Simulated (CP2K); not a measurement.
# C2H3AlO (SMILES O=[C]1[CH2][AlH]1) at MNDOD

Aim: the energy difference between two shapes of C2H3AlO at MNDOD, from 2 runs. 

The calculation is run with CP2K 2026.2.

6 further runs of the same task are left out: 4 that didn't finish, 2 set aside as unsound or not needed.

## (1) The structure to begin with

C2H3AlO has 7 atoms, charge 0, and is taken as a singlet. As SMILES, `O=[C]1[CH2][AlH]1`. The shape comes from GFN2-xTB, which is rough for such elements, and wasn't checked as a minimum.

Bond lengths: O1–C2 1.198 Å, C2–C3 1.542 Å, C2–Al4 1.975 Å, C3–Al4 2.037 Å, C3–H5 1.106 Å, C3–H6 1.094 Å, Al4–H7 1.574 Å. Some angles: O1–C2–C3 126.6°, O1–C2–Al4 145.5°, C3–C2–Al4 69.5°, C2–C3–Al4 65.3°, C2–Al4–C3 45.2°, C2–C3–H5 106.9°, C2–C3–H6 119.2°, Al4–C3–H5 91.9°, Al4–C3–H6 155.1°, C2–Al4–H7 152.5°.

## (2) Energy and gradient at MNDOD

Input file molecule.xyz:

```xyz
7

O     -0.665870    -1.771480     0.947790
C     -0.129140    -0.973970     0.233200
C      0.407930     0.411470     0.643560
Al    -0.379870     0.325720    -1.232810
H      1.438000     0.487420     0.247460
H      0.420980     0.685710     1.702060
H     -1.092030     0.835130    -2.541250
```

Input file gas.inp:

```
&GLOBAL
   PROJECT gas
   RUN_TYPE ENERGY_FORCE
   PRINT_LEVEL MEDIUM
&END

&FORCE_EVAL
   METHOD QUICKSTEP
   &DFT
      &QS
         METHOD MNDOD
         EPS_DEFAULT 1.0E-10
         &SE
            &COULOMB
               CUTOFF [angstrom] 50
               RC_RANGE [angstrom] 0
            &END
            &EXCHANGE
               CUTOFF [angstrom] 50
               RC_RANGE [angstrom] 0
            &END
         &END
      &END
      &POISSON
         PERIODIC NONE
         POISSON_SOLVER ANALYTIC
      &END
      &SCF
         SCF_GUESS ATOMIC
         EPS_SCF 1.0E-06
         MAX_SCF 30
         &OT
            MINIMIZER CG
            PRECONDITIONER FULL_SINGLE_INVERSE
         &END
         &OUTER_SCF
            EPS_SCF 1.0E-06
            MAX_SCF 8
         &END
      &END
      &PRINT
         &MOMENTS
            PERIODIC F
            REFERENCE COM
            MAX_MOMENT 1
         &END
         &MO_CUBES
            NLUMO 5
            NHOMO -1
            WRITE_CUBE F
         &END
         &HIRSHFELD OFF
         &END
      &END
   &END
   &SUBSYS
      &CELL
         ABC 14.5 14.6 16.2
         PERIODIC NONE
      &END
      &TOPOLOGY
         COORD_FILE_NAME molecule.xyz
         COORD_FILE_FORMAT XYZ
         &CENTER_COORDINATES
         &END
      &END
   &END
   &PRINT
      &FORCES ON
      &END
   &END
&END
```

Run with:

```console
$ OMP_NUM_THREADS=1 cp2k.psmp gas.inp > gas.out
```

Output:

```text
CP2K| version string:                                       CP2K version 2026.2
[...]
 GLOBAL| Method name                                                        CP2K
[...]
 GLOBAL| Run type                                                   ENERGY_FORCE
[...]
                             - Atoms:                                          7
[...]
                             - Spherical basis functions:                     24
[...]
 Number of electrons:                                                         20
[...]
     1 OT CG       0.80E-01    0.0     0.36531308       -19.6035593499 -1.96E+01
[...]
    18 OT CG       0.20E+00    0.0     0.00000087       -24.5082185598 -8.59E-11
  *** SCF run converged in    18 steps ***
  Core-core repulsion energy [eV]:                           1012.69116577055433
  Core Hamiltonian energy [eV]:                             -1065.87123567800950
  Two-electron integral energy [eV]:                        -1227.44494592506476
  Electronic energy [eV]:                                   -1679.59370864054199
  Total energy [eV]:                                         -666.90254286998754
  Atomic reference energy [eV]:                               667.67708688554262
  Heat of formation [kcal/mol]:                                17.86141073377296
[...]
 SE_DIPOLE| Moment [Debye]         -1.31258833      -2.39922431       3.11175638
 SE_DIPOLE| Derivative [a.u.]       0.00000000       0.00000000       0.00000000
 *** WARNING in qs_scf_post_se.F:140 :: Printing of MO cube files not ***
 *** implemented for Semi-Empirical method.                           ***
 ENERGY| Total FORCE_EVAL ( QS ) energy [hartree]            -24.508218559778665
 FORCES| Atomic forces [hartree/bohr]
 FORCES|   Atom     x               y               z               |f|
 FORCES|      1 -2.11472364E-02 -5.43509237E-02  3.09560126E-02   6.60265343E-02
 FORCES|      2  4.46269563E-03  5.42671224E-02 -4.20101639E-02   6.87727424E-02
 FORCES|      3  4.84645009E-03 -8.83658112E-03 -2.89542990E-02   3.06581910E-02
 FORCES|      4 -2.14233734E-02  3.20201069E-03  4.00695884E-03   2.20288338E-02
 FORCES|      5  2.15999577E-02  5.12683781E-03  3.82395835E-03   2.25269904E-02
 FORCES|      6 -1.10380800E-02  1.25312463E-02 -1.61253406E-03   1.67771157E-02
 FORCES|      7  2.26995865E-02 -1.19397124E-02  3.37900672E-02   4.24216524E-02
 FORCES| Sum    -1.52655666E-16 -8.32667268E-17 -1.38777878E-17
 FORCES| Total atomic force                                       1.74441088E-16
[...]
```

It took 1.1 s on 1 thread of Arm Neoverse N1, shared host; peak memory 0.14 GiB.

## (3) The distorted shape, same level

Changes to molecule.xyz since step 2:

```diff
@@ -4,3 +4,3 @@
 C     -0.129140    -0.973970     0.233200
-C      0.407930     0.411470     0.643560
+C      0.486698     0.420044     0.831168
 Al    -0.379870     0.325720    -1.232810
```

Input file run.inp:

```
&GLOBAL
   PROJECT run
   RUN_TYPE ENERGY_FORCE
   PRINT_LEVEL MEDIUM
&END GLOBAL
&FORCE_EVAL
   METHOD QUICKSTEP
   &DFT
      CHARGE 0
      MULTIPLICITY 1
      &QS
         METHOD MNDOD
         EPS_DEFAULT 1.0E-10
         &SE
            &COULOMB
               CUTOFF [angstrom] 50
               RC_RANGE [angstrom] 0
            &END COULOMB
            &EXCHANGE
               CUTOFF [angstrom] 50
               RC_RANGE [angstrom] 0
            &END EXCHANGE
         &END SE
      &END QS
      # no periodic images
      &POISSON
         PERIODIC NONE
         POISSON_SOLVER ANALYTIC
      &END POISSON
      &SCF
         SCF_GUESS ATOMIC
         EPS_SCF 1.0E-06
         MAX_SCF 30
         &OT ON
            MINIMIZER CG
            PRECONDITIONER FULL_SINGLE_INVERSE
         &END OT
         &OUTER_SCF
            EPS_SCF 1.0E-06
            MAX_SCF 8
         &END OUTER_SCF
      &END SCF
      # extra output
      &PRINT
         &MOMENTS
            PERIODIC F
            REFERENCE COM
            MAX_MOMENT 1
         &END MOMENTS
         &MO_CUBES
            NLUMO 5
            NHOMO -1
            WRITE_CUBE F
         &END MO_CUBES
         &HIRSHFELD OFF
         &END HIRSHFELD
      &END PRINT
   &END DFT
   &SUBSYS
      # box in angstrom
      &CELL
         ABC [angstrom] 14.5 14.6 16.2
         PERIODIC NONE
      &END CELL
      &TOPOLOGY
         COORD_FILE_NAME molecule.xyz
         COORD_FILE_FORMAT XYZ
         &CENTER_COORDINATES
         &END CENTER_COORDINATES
      &END TOPOLOGY
   &END SUBSYS
   # extra output
   &PRINT
      &FORCES ON
      &END FORCES
   &END PRINT
&END FORCE_EVAL
```

Run with:

```console
$ OMP_NUM_THREADS=1 cp2k.psmp run.inp > run.out
```

Output:

```text
CP2K| version string:                                       CP2K version 2026.2
[...]
 GLOBAL| Method name                                                        CP2K
[...]
 GLOBAL| Run type                                                   ENERGY_FORCE
[...]
                             - Atoms:                                          7
[...]
                             - Spherical basis functions:                     24
[...]
 Number of electrons:                                                         20
[...]
     1 OT CG       0.80E-01    0.0     0.36314423       -19.5976212962 -1.96E+01
[...]
    20 OT CG       0.19E+00    0.0     0.00000071       -24.4569246431 -3.84E-11
  *** SCF run converged in    20 steps ***
  Core-core repulsion energy [eV]:                           1005.11726317164278
  Core Hamiltonian energy [eV]:                             -1065.75230679161245
  Two-electron integral energy [eV]:                        -1209.74344159040288
  Electronic energy [eV]:                                   -1670.62402758681401
  Total energy [eV]:                                         -665.50676441517123
  Atomic reference energy [eV]:                               667.67708688554262
  Heat of formation [kcal/mol]:                                50.04882910400399
[...]
 SE_DIPOLE| Moment [Debye]         -1.12066402      -2.26887398       3.35774179
 SE_DIPOLE| Derivative [a.u.]       0.00000000       0.00000000       0.00000000
 *** WARNING in qs_scf_post_se.F:140 :: Printing of MO cube files not ***
 *** implemented for Semi-Empirical method.                           ***
 ENERGY| Total FORCE_EVAL ( QS ) energy [hartree]            -24.456924643142695
 FORCES| Atomic forces [hartree/bohr]
 FORCES|   Atom     x               y               z               |f|
 FORCES|      1 -2.27118096E-02 -5.31117018E-02  2.44346660E-02   6.27194712E-02
 FORCES|      2  2.08347223E-02  8.89669794E-02 -1.45121636E-02   9.25192519E-02
 FORCES|      3 -1.20017016E-02 -9.52037186E-02 -2.65216922E-01   2.82042204E-01
 FORCES|      4 -1.14092011E-02  2.52214353E-03  2.80775890E-02   3.04118740E-02
 FORCES|      5  1.71779789E-02  8.74216015E-03  1.85415581E-02   2.67450500E-02
 FORCES|      6 -1.44075661E-02  6.06985445E-02  1.75337543E-01   1.86105199E-01
 FORCES|      7  2.25175772E-02 -1.26144072E-02  3.33377299E-02   4.21612237E-02
 FORCES| Sum    -3.74700271E-16 -2.77555756E-17 -4.71844785E-16
 FORCES| Total atomic force                                       6.03165124E-16
[...]
```

It took 1.2 s on 1 thread of Arm Neoverse N1, shared host; peak memory 0.14 GiB.

## (4) Results

Level: MNDOD.

```
                                                  quantity          value
                                 first shape: total energy   -24.50822 Eh
                                first shape: dipole moment         4.14 D
    first shape: heat of formation at this unrelaxed shape  17.9 kcal/mol
                     first shape: largest force on an atom     3.536 eV/Å
                             distorted shape: total energy   -24.45692 Eh
                            distorted shape: dipole moment         4.20 D
distorted shape: heat of formation at this unrelaxed shape  50.0 kcal/mol
                 distorted shape: largest force on an atom    14.503 eV/Å
                    energy change with the atoms displaced       1.396 eV
```

**Reading.** With the atoms displaced the energy rises by 1.40 eV (135 kJ/mol). The first shape isn't relaxed at this level, so the change isn't measured from a minimum. The largest force (first shape) is 3.54 eV/Å: the shape isn't a stationary point for this species at this level.
